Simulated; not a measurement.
# MnF2: the cost of one run

Method: DFT PBE, scalar-relativistic, plane waves, PAW.

1 further run of the same task is left out (it didn't finish).

**1. The structure to begin with**

Symmetry: P4/mmm, No. 123, tetragonal system. The conventional cell has a = 4.158 Å, b = 4.158 Å, c = 14.000 Å, α = 90.00°, β = 90.00°, γ = 90.00°. Mn (site symmetry 4/mmm) has 4 F at 2.08 Å as nearest neighbours. F (site symmetry mmm) has 2 Mn at 2.08 Å as nearest neighbours.

As a file:

```
CELL_PARAMETERS angstrom
4.15778 0.00000 0.00000
0.00000 4.15778 0.00000
0.00000 0.00000 14.00000
ATOMIC_POSITIONS crystal
Mn 0.00000 0.00000 0.50000
F 0.00000 0.50000 0.50000
F 0.50000 0.00000 0.50000
```

A structure generator made this guess: species swapped into a sheet modelled on a layer of MnO2, with F on the O sites. The dimensions are guesses.

It is a sheet, periodic along a and b, with vacuum along c; volumes and pressures of the box carry no meaning, and space groups named for it are those of the box.

**2. The guess as it stands, on a coarse mesh**

input.yaml reads:

```yaml
crystal:
  lattice:
    - [4.1577845, 0.0, 0.0]
    - [0.0, 4.1577845, 0.0]
    - [0.0, 0.0, 14.0]
  atoms:
    - { symbol: Mn, position: [0.0, 0.0, 0.5], spin: 4.0 }
    - { symbol: F, position: [0.0, 0.5, 0.5] }
    - { symbol: F, position: [0.5, 0.0, 0.5] }
  periodic: [true, true, false]
basis:
  ecutwfc: 420
kpoints:
  mp_grid: { grid: [4, 4, 1] }
hamiltonian:
  xc: pbe
scf:
  occupations: { method: gaussian, width: 0.1 }
  lower_state_search: "off"
output:
  forces: true
  stress: true
  eigenvalues: true
  populations: true
magnetization:
  spin_polarized: true
```

The run is started by

```sh
$ dft run input.yaml --threads 1 --pin off --max-ram 2048MiB --backend cpu --events-out ev --progress --plain --runs-dir out
```

Q: Estimate wall time and peak memory on 1 thread of Arm Neoverse V2, shared host.

About 7.6 s, with a peak of 0.56 GiB.
